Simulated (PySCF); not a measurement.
# CH7FGeSi: core binding energies at several levels of theory, part 2 of 2

PySCF 2.14.0. Atoms count from 0. Earlier steps stand in the parts before.

## Step 7: Core holes by ΔSCF: HF, X2C

Job settings and geometry (Å):

```
{"job": {"kind": "xps", "xc": "HF"}, "charge": 0, "multiplicity": 1}
C     -1.608145    -0.347027     0.026916
Si    -0.071098     0.706452     0.117762
F     -0.153717     1.845910    -1.054588
Ge     1.916301    -0.547963    -0.249443
H     -2.508531     0.284879     0.079427
H     -1.642695    -0.923870    -0.909317
H     -1.635801    -1.054257     0.871230
H     -0.000951     1.431439     1.422340
H      1.848275    -1.285783    -1.600399
H      3.157696     0.361929    -0.250446
H      2.090495    -1.602317     0.862827
```

Method: delta-SCF UKS HF, pcX-2 on the ionised atom, pcseg-1 elsewhere, spin-free X2C.

The log of the run:

```text
ground state, core basis on atom 0 (C), 139 functions
  cycle   1  E = -2523.24038326  |g| = 4.85e-01
  cycle   2  E = -2523.29291522  |g| = 2.81e-01
  cycle   3  E = -2523.30664043  |g| = 5.22e-02
  cycle   4  E = -2523.30767862  |g| = 8.14e-03
  cycle   5  E = -2523.30771257  |g| = 1.67e-03
  cycle   6  E = -2523.30771440  |g| = 3.91e-04
  E(ground) = -2523.30771440 Eh
hole in C 1s of atom 0
  cycle   1  E = -2512.07654387  |g| = 1.49e+00
  cycle   2  E = -2512.44385737  |g| = 7.51e-01
  cycle   3  E = -2512.62923357  |g| = 9.72e-02
  cycle   4  E = -2512.63319568  |g| = 2.15e-02
  cycle   5  E = -2512.63368283  |g| = 1.47e-02
  cycle   6  E = -2512.63401368  |g| = 7.52e-03
  cycle   7  E = -2512.63415034  |g| = 1.97e-03
  cycle   8  E = -2512.63415894  |g| = 4.64e-04
  E(ion) = -2512.63415894 Eh   <S^2> = 0.7833   hole on atom = 1.000   binding energy = 290.442 eV
ground state, core basis on atom 1 (Si), 150 functions
  cycle   1  E = -2523.38369590  |g| = 7.65e-02
  cycle   2  E = -2523.38401966  |g| = 8.98e-03
  cycle   3  E = -2523.38403604  |g| = 2.50e-03
  cycle   4  E = -2523.38403788  |g| = 7.46e-04
  cycle   5  E = -2523.38403812  |g| = 1.76e-04
  E(ground) = -2523.38403812 Eh
hole in Si 1s of atom 1
  cycle   1  E = -2454.40118266  |g| = 4.32e+00
  cycle   2  E = -2455.33817523  |g| = 1.02e+00
  cycle   3  E = -2455.44958312  |g| = 1.26e-01
  cycle   4  E = -2455.45428350  |g| = 5.19e-02
  cycle   5  E = -2455.45521681  |g| = 8.74e-03
  cycle   6  E = -2455.45527743  |g| = 3.10e-03
  cycle   7  E = -2455.45529383  |g| = 1.46e-03
  cycle   8  E = -2455.45529891  |g| = 7.13e-04
  cycle   9  E = -2455.45530019  |g| = 3.04e-04
  E(ion) = -2455.45530019 Eh   <S^2> = 0.7544   hole on atom = 1.000   binding energy = 1848.435 eV
hole in Si 2p of atom 1
  cycle   1  E = -2519.11655211  |g| = 1.21e+00
  cycle   2  E = -2519.39897272  |g| = 4.20e-01
  cycle   3  E = -2519.43803792  |g| = 5.71e-02
  cycle   4  E = -2519.43926161  |g| = 2.65e-02
  cycle   5  E = -2519.43959552  |g| = 7.07e-03
  cycle   6  E = -2519.43965983  |g| = 3.43e-03
  cycle   7  E = -2519.43968199  |g| = 1.59e-03
  cycle   8  E = -2519.43968776  |g| = 5.86e-04
  cycle   9  E = -2519.43968838  |g| = 1.97e-04
  E(ion) = -2519.43968838 Eh   <S^2> = 0.7570   hole on atom = 1.002   binding energy = 107.331 eV
  2p3/2 = 107.113 eV   2p1/2 = 107.707 eV
ground state, core basis on atom 2 (F), 139 functions
  cycle   1  E = -2523.36346725  |g| = 3.95e-02
  cycle   2  E = -2523.36358623  |g| = 9.55e-03
  cycle   3  E = -2523.36359779  |g| = 4.83e-03
  cycle   4  E = -2523.36360104  |g| = 5.84e-04
  cycle   5  E = -2523.36360122  |g| = 1.95e-04
  E(ground) = -2523.36360122 Eh
hole in F 1s of atom 2
  cycle   1  E = -2497.06748406  |g| = 2.56e+00
  cycle   2  E = -2497.74733301  |g| = 1.16e+00
  cycle   3  E = -2497.96418269  |g| = 7.65e-02
  cycle   4  E = -2497.96565750  |g| = 1.65e-02
  cycle   5  E = -2497.96584041  |g| = 6.56e-03
  cycle   6  E = -2497.96587205  |g| = 1.80e-03
  cycle   7  E = -2497.96587463  |g| = 5.05e-04
  cycle   8  E = -2497.96587500  |g| = 2.25e-04
  E(ion) = -2497.96587500 Eh   <S^2> = 0.7608   hole on atom = 1.000   binding energy = 691.107 eV
```

Run time: 15 s. Hardware: 1 thread of Arm Neoverse V2, shared host; peak memory 0.49 GiB.

The holes in one table. −ε is the ground-state orbital energy:

| hole | stands for | environment | ΔSCF (eV; 2p as the shell's mean) | −ε (eV) | ⟨S²⟩ |
| --- | --- | --- | --- | --- | --- |
| C1s on C0 | C0 | methyl carbon bonded to Si | 290.44 | 305.6 | 0.783 |
| Si1s on Si1 | Si1 | silicon bonded to C, F, Ge, H | 1848.44 | 1877.1 | 0.754 |
| Si2p on Si1 | Si1 | silicon bonded to C, F, Ge, H | 107.31 | 116.1 | 0.757 |
| F1s on F2 | F2 | fluorine bonded to Si | 691.11 | 715.6 | 0.761 |

With the spin-orbit splitting: Si1 2p3/2 107.11, 2p1/2 107.71 eV. The table gives each 2p level as the mean over the whole 2p shell (two parts 2p3/2, one part 2p1/2), which differs a little from the single hole in the log.

## Step 8: Core-electron binding energies: SCAN, X2C

Settings changed since step 7:

```diff
@@ -1,2 +1,2 @@
-{"job": {"kind": "xps", "xc": "HF"}, "charge": 0, "multiplicity": 1}
+{"job": {"kind": "xps", "basis": "pcX-1"}, "charge": 0, "multiplicity": 1}
 C     -1.608145    -0.347027     0.026916
```

Method: delta-SCF UKS SCAN, pcX-1 on the ionised atom, pcseg-1 elsewhere, spin-free X2C.

The log of the run:

```text
ground state, core basis on atom 0 (C), 118 functions
  cycle   1  E = -2526.16886295  |g| = 5.93e-01
  cycle   2  E = -2526.03830928  |g| = 1.05e+00
  cycle   3  E = -2526.23602178  |g| = 1.25e-01
  cycle   4  E = -2526.23895635  |g| = 3.88e-02
  cycle   5  E = -2526.23930213  |g| = 5.52e-03
  cycle   6  E = -2526.23931813  |g| = 2.12e-03
  cycle   7  E = -2526.23931485  |g| = 3.47e-04
  E(ground) = -2526.39938182 Eh
hole in C 1s of atom 0
  cycle   1  E = -2514.99726827  |g| = 1.50e+00
  cycle   2  E = -2514.45586026  |g| = 1.70e+00
  cycle   3  E = -2515.51752982  |g| = 3.31e-01
  cycle   4  E = -2515.54946551  |g| = 1.91e-01
  cycle   5  E = -2515.56109601  |g| = 5.33e-02
  cycle   6  E = -2515.56202408  |g| = 1.10e-02
  cycle   7  E = -2515.56210990  |g| = 2.52e-03
  cycle   8  E = -2515.56211645  |g| = 8.84e-04
  cycle   9  E = -2515.56211734  |g| = 4.06e-04
  E(ion) = -2515.72166044 Eh   <S^2> = 0.7666   hole on atom = 1.000   binding energy = 290.556 eV
ground state, core basis on atom 1 (Si), 130 functions
  cycle   1  E = -2526.33711419  |g| = 1.86e-01
  cycle   2  E = -2526.33672257  |g| = 6.90e-02
  cycle   3  E = -2526.33665426  |g| = 6.98e-02
  cycle   4  E = -2526.33764605  |g| = 1.07e-02
  cycle   5  E = -2526.33765751  |g| = 4.21e-03
  cycle   6  E = -2526.33766175  |g| = 1.40e-04
  E(ground) = -2526.45555647 Eh
hole in Si 1s of atom 1
  cycle   1  E = -2457.37072540  |g| = 4.35e+00
  cycle   2  E = -2457.23019995  |g| = 2.21e+00
  cycle   3  E = -2457.89552698  |g| = 8.97e-01
  cycle   4  E = -2458.37966146  |g| = 3.62e-01
  cycle   5  E = -2458.41288603  |g| = 2.20e-01
  cycle   6  E = -2458.43226242  |g| = 2.71e-02
  cycle   7  E = -2458.43253142  |g| = 9.47e-03
  cycle   8  E = -2458.43257257  |g| = 4.36e-03
  cycle   9  E = -2458.43258479  |g| = 6.52e-04
  cycle  10  E = -2458.43258444  |g| = 1.88e-04
  E(ion) = -2458.55961144 Eh   <S^2> = 0.7522   hole on atom = 1.000   binding energy = 1847.543 eV
hole in Si 2p of atom 1
  cycle   1  E = -2522.02881810  |g| = 1.23e+00
  cycle   2  E = -2521.76164048  |g| = 1.19e+00
  cycle   3  E = -2522.28966152  |g| = 3.27e-01
  cycle   4  E = -2522.34775936  |g| = 1.42e-01
  cycle   5  E = -2522.35179847  |g| = 7.34e-02
  cycle   6  E = -2522.35441175  |g| = 6.62e-03
  cycle   7  E = -2522.35442219  |g| = 4.73e-03
  cycle   8  E = -2522.35443627  |g| = 6.59e-04
  cycle   9  E = -2522.35443659  |g| = 1.63e-04
  E(ion) = -2522.48495339 Eh   <S^2> = 0.7513   hole on atom = 1.002   binding energy = 108.046 eV
  2p3/2 = 107.770 eV   2p1/2 = 108.395 eV
ground state, core basis on atom 2 (F), 118 functions
  cycle   1  E = -2526.23734092  |g| = 4.80e-02
  cycle   2  E = -2526.23734906  |g| = 3.25e-02
  cycle   3  E = -2526.23770695  |g| = 1.06e-02
  cycle   4  E = -2526.23773751  |g| = 4.71e-03
  cycle   5  E = -2526.23774334  |g| = 7.26e-04
  cycle   6  E = -2526.23774028  |g| = 7.78e-05
  E(ground) = -2526.40084482 Eh
hole in F 1s of atom 2
  cycle   1  E = -2499.91172092  |g| = 2.57e+00
  cycle   2  E = -2499.84971858  |g| = 2.08e+00
  cycle   3  E = -2500.75897482  |g| = 2.99e-01
  cycle   4  E = -2500.78279135  |g| = 1.37e-01
  cycle   5  E = -2500.79633081  |g| = 2.63e-02
  cycle   6  E = -2500.79668263  |g| = 9.57e-03
  cycle   7  E = -2500.79673701  |g| = 1.87e-03
  cycle   8  E = -2500.79674000  |g| = 6.15e-04
  cycle   9  E = -2500.79674204  |g| = 1.77e-04
  E(ion) = -2500.96545267 Eh   <S^2> = 0.7561   hole on atom = 1.000   binding energy = 692.132 eV
```

Wall time 14 s (1 thread of Arm Neoverse V2, shared host); peak memory 0.38 GiB.

Binding energies by hole, beside the orbital energy of the ground state; the difference holds orbital relaxation and, for a density functional, its self-interaction error:

| hole | stands for | environment | ΔSCF (eV; 2p as the shell's mean) | −ε (eV) | ⟨S²⟩ |
| --- | --- | --- | --- | --- | --- |
| C1s on C0 | C0 | methyl carbon bonded to Si | 290.56 | 273.5 | 0.767 |
| Si1s on Si1 | Si1 | silicon bonded to C, F, Ge, H | 1847.54 | 1794.5 | 0.752 |
| Si2p on Si1 | Si1 | silicon bonded to C, F, Ge, H | 107.98 | 97.3 | 0.751 |
| F1s on F2 | F2 | fluorine bonded to Si | 692.13 | 665.8 | 0.756 |

With the spin-orbit splitting: Si1 2p3/2 107.77, 2p1/2 108.40 eV. The table gives each 2p level as the mean over the whole 2p shell (two parts 2p3/2, one part 2p1/2), which differs a little from the single hole in the log.

## Step 9: Core holes by ΔSCF: SCAN, X2C

Settings changed since step 8:

```diff
@@ -1,2 +1,2 @@
-{"job": {"kind": "xps", "basis": "pcX-1"}, "charge": 0, "multiplicity": 1}
+{"job": {"kind": "xps", "basis": "def2-TZVP"}, "charge": 0, "multiplicity": 1}
 C     -1.608145    -0.347027     0.026916
```

With the program's defaults for keys left out, this is: delta-SCF UKS SCAN, def2-TZVP on the ionised atom, pcseg-1 elsewhere, spin-free X2C.

The log of the run:

```text
ground state, core basis on atom 0 (C), 125 functions
  cycle   1  E = -2526.18577817  |g| = 6.00e-01
  cycle   2  E = -2526.05202587  |g| = 1.05e+00
  cycle   3  E = -2526.25505863  |g| = 1.29e-01
  cycle   4  E = -2526.25814142  |g| = 3.87e-02
  cycle   5  E = -2526.25850345  |g| = 6.19e-03
  cycle   6  E = -2526.25851807  |g| = 2.20e-03
  cycle   7  E = -2526.25851762  |g| = 4.20e-04
  E(ground) = -2526.41892665 Eh
hole in C 1s of atom 0
  cycle   1  E = -2515.01475323  |g| = 1.46e+00
  cycle   2  E = -2514.50991463  |g| = 1.55e+00
  cycle   3  E = -2515.50354714  |g| = 3.73e-01
  cycle   4  E = -2515.55250913  |g| = 1.97e-01
  cycle   5  E = -2515.56525132  |g| = 4.51e-02
  cycle   6  E = -2515.56596829  |g| = 1.14e-02
  cycle   7  E = -2515.56605343  |g| = 2.34e-03
  cycle   8  E = -2515.56605983  |g| = 9.63e-04
  cycle   9  E = -2515.56606005  |g| = 3.77e-04
  E(ion) = -2515.72570251 Eh   <S^2> = 0.7654   hole on atom = 1.000   binding energy = 290.977 eV
ground state, core basis on atom 1 (Si), 127 functions
  cycle   1  E = -2526.29245541  |g| = 4.90e-02
  cycle   2  E = -2526.29226049  |g| = 5.26e-02
  cycle   3  E = -2526.29274044  |g| = 1.61e-02
  cycle   4  E = -2526.29278418  |g| = 3.03e-03
  cycle   5  E = -2526.29278663  |g| = 7.58e-04
  cycle   6  E = -2526.29278962  |g| = 2.28e-04
  E(ground) = -2526.41155591 Eh
hole in Si 1s of atom 1
  cycle   1  E = -2457.30804021  |g| = 2.95e+00
  cycle   2  E = -2456.96005759  |g| = 1.91e+00
  cycle   3  E = -2457.77423695  |g| = 8.02e-01
  cycle   4  E = -2458.22368427  |g| = 2.64e-01
  cycle   5  E = -2458.23131122  |g| = 2.12e-01
  cycle   6  E = -2458.24979741  |g| = 1.46e-02
  cycle   7  E = -2458.24988681  |g| = 7.48e-03
  cycle   8  E = -2458.24991675  |g| = 2.77e-03
  cycle   9  E = -2458.24992154  |g| = 6.24e-04
  cycle  10  E = -2458.24992161  |g| = 2.31e-04
  E(ion) = -2458.37768506 Eh   <S^2> = 0.7520   hole on atom = 1.000   binding energy = 1851.296 eV
hole in Si 2p of atom 1
  cycle   1  E = -2521.98519377  |g| = 1.18e+00
  cycle   2  E = -2521.62888403  |g| = 1.19e+00
  cycle   3  E = -2522.22512316  |g| = 3.60e-01
  cycle   4  E = -2522.30004026  |g| = 1.47e-01
  cycle   5  E = -2522.30418767  |g| = 7.93e-02
  cycle   6  E = -2522.30715949  |g| = 7.23e-03
  cycle   7  E = -2522.30718314  |g| = 3.83e-03
  cycle   8  E = -2522.30719041  |g| = 7.30e-04
  cycle   9  E = -2522.30719069  |g| = 1.81e-04
  E(ion) = -2522.43962916 Eh   <S^2> = 0.7512   hole on atom = 1.003   binding energy = 108.082 eV
  2p3/2 = 107.811 eV   2p1/2 = 108.427 eV
ground state, core basis on atom 2 (F), 125 functions
  cycle   1  E = -2526.29818612  |g| = 7.51e-02
  cycle   2  E = -2526.29667512  |g| = 1.24e-01
  cycle   3  E = -2526.29890115  |g| = 1.35e-02
  cycle   4  E = -2526.29892915  |g| = 3.59e-03
  cycle   5  E = -2526.29893404  |g| = 3.09e-04
  E(ground) = -2526.46153675 Eh
hole in F 1s of atom 2
  cycle   1  E = -2499.96380980  |g| = 2.46e+00
  cycle   2  E = -2499.93911870  |g| = 1.84e+00
  cycle   3  E = -2500.78670520  |g| = 3.40e-01
  cycle   4  E = -2500.82370214  |g| = 1.34e-01
  cycle   5  E = -2500.83636749  |g| = 3.16e-02
  cycle   6  E = -2500.83687029  |g| = 9.48e-03
  cycle   7  E = -2500.83692814  |g| = 1.70e-03
  cycle   8  E = -2500.83693036  |g| = 6.66e-04
  cycle   9  E = -2500.83693090  |g| = 1.63e-04
  E(ion) = -2501.00619000 Eh   <S^2> = 0.7559   hole on atom = 1.000   binding energy = 692.675 eV
```

Run time: 16 s. Hardware: 1 thread of Arm Neoverse V2, shared host; peak memory 0.4 GiB.

Binding energies by hole, beside the orbital energy of the ground state; the difference holds orbital relaxation and, for a density functional, its self-interaction error:

| hole | stands for | environment | ΔSCF (eV; 2p as the shell's mean) | −ε (eV) | ⟨S²⟩ |
| --- | --- | --- | --- | --- | --- |
| C1s on C0 | C0 | methyl carbon bonded to Si | 290.98 | 273.6 | 0.765 |
| Si1s on Si1 | Si1 | silicon bonded to C, F, Ge, H | 1851.30 | 1795.4 | 0.752 |
| Si2p on Si1 | Si1 | silicon bonded to C, F, Ge, H | 108.02 | 97.2 | 0.751 |
| F1s on F2 | F2 | fluorine bonded to Si | 692.68 | 666.2 | 0.756 |

With the spin-orbit splitting: Si1 2p3/2 107.81, 2p1/2 108.43 eV. The table gives each 2p level as the mean over the whole 2p shell (two parts 2p3/2, one part 2p1/2), which differs a little from the single hole in the log.

## Step 10: Core-electron binding energies: SCAN, non-relativistic

Settings changed since step 9:

```diff
@@ -1,2 +1,2 @@
-{"job": {"kind": "xps", "basis": "def2-TZVP"}, "charge": 0, "multiplicity": 1}
+{"job": {"kind": "xps", "x2c": false}, "charge": 0, "multiplicity": 1}
 C     -1.608145    -0.347027     0.026916
```

Level: delta-SCF UKS SCAN, pcX-2 on the ionised atom, pcseg-1 elsewhere, non-relativistic.

The log of the run:

```text
ground state, core basis on atom 0 (C), 139 functions
  cycle   1  E = -2508.30878202  |g| = 6.13e-01
  cycle   2  E = -2508.17501219  |g| = 1.05e+00
  cycle   3  E = -2508.38063864  |g| = 1.33e-01
  cycle   4  E = -2508.38365465  |g| = 4.65e-02
  cycle   5  E = -2508.38416143  |g| = 6.72e-03
  cycle   6  E = -2508.38417152  |g| = 2.43e-03
  cycle   7  E = -2508.38417457  |g| = 5.18e-04
  cycle   8  E = -2508.38417593  |g| = 9.95e-05
  E(ground) = -2508.54256166 Eh
hole in C 1s of atom 0
  cycle   1  E = -2497.14340115  |g| = 1.50e+00
  cycle   2  E = -2496.59227862  |g| = 1.72e+00
  cycle   3  E = -2497.66833922  |g| = 3.24e-01
  cycle   4  E = -2497.69765089  |g| = 1.96e-01
  cycle   5  E = -2497.70984328  |g| = 5.36e-02
  cycle   6  E = -2497.71073713  |g| = 1.15e-02
  cycle   7  E = -2497.71081245  |g| = 4.34e-03
  cycle   8  E = -2497.71082593  |g| = 9.43e-04
  cycle   9  E = -2497.71082846  |g| = 5.00e-04
  cycle  10  E = -2497.71082648  |g| = 1.57e-04
  E(ion) = -2497.86873132 Eh   <S^2> = 0.7670   hole on atom = 1.000   binding energy = 290.450 eV
ground state, core basis on atom 1 (Si), 150 functions
  cycle   1  E = -2508.42855276  |g| = 3.49e-02
  cycle   2  E = -2508.42857221  |g| = 2.52e-02
  cycle   3  E = -2508.42871138  |g| = 8.36e-03
  cycle   4  E = -2508.42872920  |g| = 2.46e-03
  cycle   5  E = -2508.42872737  |g| = 8.44e-04
  cycle   6  E = -2508.42873044  |g| = 2.42e-04
  E(ground) = -2508.54640487 Eh
hole in Si 1s of atom 1
  cycle   1  E = -2439.63219157  |g| = 4.32e+00
  cycle   2  E = -2439.31775613  |g| = 2.30e+00
  cycle   3  E = -2440.06001884  |g| = 9.59e-01
  cycle   4  E = -2440.63048119  |g| = 3.81e-01
  cycle   5  E = -2440.66538700  |g| = 2.42e-01
  cycle   6  E = -2440.68857200  |g| = 3.20e-02
  cycle   7  E = -2440.68888577  |g| = 1.07e-02
  cycle   8  E = -2440.68893995  |g| = 5.19e-03
  cycle   9  E = -2440.68895484  |g| = 9.76e-04
  cycle  10  E = -2440.68895720  |g| = 3.51e-04
  E(ion) = -2440.81453118 Eh   <S^2> = 0.7523   hole on atom = 1.000   binding energy = 1843.078 eV
hole in Si 2p of atom 1
  cycle   1  E = -2504.12537157  |g| = 1.23e+00
  cycle   2  E = -2503.77954714  |g| = 1.26e+00
  cycle   3  E = -2504.37993989  |g| = 3.46e-01
  cycle   4  E = -2504.44514153  |g| = 1.50e-01
  cycle   5  E = -2504.44938951  |g| = 8.27e-02
  cycle   6  E = -2504.45256643  |g| = 7.65e-03
  cycle   7  E = -2504.45257708  |g| = 5.79e-03
  cycle   8  E = -2504.45259566  |g| = 8.87e-04
  cycle   9  E = -2504.45259681  |g| = 2.04e-04
  E(ion) = -2504.58283383 Eh   <S^2> = 0.7514   hole on atom = 1.002   binding energy = 107.854 eV
  2p3/2 = 107.587 eV   2p1/2 = 108.207 eV
ground state, core basis on atom 2 (F), 139 functions
  cycle   1  E = -2508.42496529  |g| = 7.14e-02
  cycle   2  E = -2508.42435974  |g| = 8.24e-02
  cycle   3  E = -2508.42527945  |g| = 2.72e-02
  cycle   4  E = -2508.42535994  |g| = 6.28e-03
  cycle   5  E = -2508.42537768  |g| = 4.60e-04
  E(ground) = -2508.58657585 Eh
hole in F 1s of atom 2
  cycle   1  E = -2482.11710762  |g| = 2.58e+00
  cycle   2  E = -2482.06399359  |g| = 2.11e+00
  cycle   3  E = -2482.98125490  |g| = 2.92e-01
  cycle   4  E = -2483.00184952  |g| = 1.35e-01
  cycle   5  E = -2483.01466017  |g| = 2.87e-02
  cycle   6  E = -2483.01509307  |g| = 1.16e-02
  cycle   7  E = -2483.01517172  |g| = 2.30e-03
  cycle   8  E = -2483.01517369  |g| = 7.17e-04
  cycle   9  E = -2483.01517524  |g| = 2.54e-04
  E(ion) = -2483.18253762 Eh   <S^2> = 0.7566   hole on atom = 1.000   binding energy = 691.279 eV
```

Run time: 17 s. Hardware: 1 thread of Arm Neoverse V2, shared host; peak memory 0.5 GiB.

The holes in one table. −ε is the ground-state orbital energy:

| hole | stands for | environment | ΔSCF (eV; 2p as the shell's mean) | −ε (eV) | ⟨S²⟩ |
| --- | --- | --- | --- | --- | --- |
| C1s on C0 | C0 | methyl carbon bonded to Si | 290.45 | 273.6 | 0.767 |
| Si1s on Si1 | Si1 | silicon bonded to C, F, Ge, H | 1843.08 | 1790.2 | 0.752 |
| Si2p on Si1 | Si1 | silicon bonded to C, F, Ge, H | 107.79 | 97.2 | 0.751 |
| F1s on F2 | F2 | fluorine bonded to Si | 691.28 | 665.5 | 0.757 |

With the spin-orbit splitting: Si1 2p3/2 107.59, 2p1/2 108.21 eV. The table gives each 2p level as the mean over the whole 2p shell (two parts 2p3/2, one part 2p1/2), which differs a little from the single hole in the log.

## Step 11: What came out

The summary covers parts 1 to 2.

| quantity | value |
| --- | --- |
| point group | C1 |
| rotational constants (main isotopes) | 5.58, 1.73, 1.44 GHz |
| C1s binding energies, SCAN/pcX-2 | C0 290.56 eV |
| Si1s binding energies, SCAN/pcX-2 | Si1 1847.43 eV |
| Si2p binding energies, SCAN/pcX-2 | Si1 107.75 eV |
| F1s binding energies, SCAN/pcX-2 | F2 691.92 eV |
| C1s binding energies, B3LYP/pcX-2 | C0 290.65 eV |
| Si1s binding energies, B3LYP/pcX-2 | Si1 1846.09 eV |
| Si2p binding energies, B3LYP/pcX-2 | Si1 107.74 eV |
| F1s binding energies, B3LYP/pcX-2 | F2 691.62 eV |
| C1s binding energies, PBE0/pcX-2 | C0 290.11 eV |
| Si1s binding energies, PBE0/pcX-2 | Si1 1845.27 eV |
| Si2p binding energies, PBE0/pcX-2 | Si1 107.43 eV |
| F1s binding energies, PBE0/pcX-2 | F2 690.98 eV |
| C1s binding energies, PBE/pcX-2 | C0 289.73 eV |
| Si1s binding energies, PBE/pcX-2 | Si1 1844.05 eV |
| Si2p binding energies, PBE/pcX-2 | Si1 107.04 eV |
| F1s binding energies, PBE/pcX-2 | F2 690.74 eV |
| C1s binding energies, HF/pcX-2 | C0 290.44 eV |
| Si1s binding energies, HF/pcX-2 | Si1 1848.44 eV |
| Si2p binding energies, HF/pcX-2 | Si1 107.31 eV |
| F1s binding energies, HF/pcX-2 | F2 691.11 eV |
| C1s binding energies, SCAN/pcX-1 | C0 290.56 eV |
| Si1s binding energies, SCAN/pcX-1 | Si1 1847.54 eV |
| Si2p binding energies, SCAN/pcX-1 | Si1 107.98 eV |
| F1s binding energies, SCAN/pcX-1 | F2 692.13 eV |
| C1s binding energies, SCAN/def2-TZVP | C0 290.98 eV |
| Si1s binding energies, SCAN/def2-TZVP | Si1 1851.30 eV |
| Si2p binding energies, SCAN/def2-TZVP | Si1 108.02 eV |
| F1s binding energies, SCAN/def2-TZVP | F2 692.68 eV |
| C1s binding energies, SCAN/pcX-2, non-relativistic | C0 290.45 eV |
| Si1s binding energies, SCAN/pcX-2, non-relativistic | Si1 1843.08 eV |
| Si2p binding energies, SCAN/pcX-2, non-relativistic | Si1 107.79 eV |
| F1s binding energies, SCAN/pcX-2, non-relativistic | F2 691.28 eV |

Single values in the summary come from the first run of each kind that ended normally (SCAN/pcX-2), which need not be the best level. Over 13 steps the energy fell by 0.237 eV; of the close pairs, Ge3–H9 changed most, 1.462 to 1.539 Å.
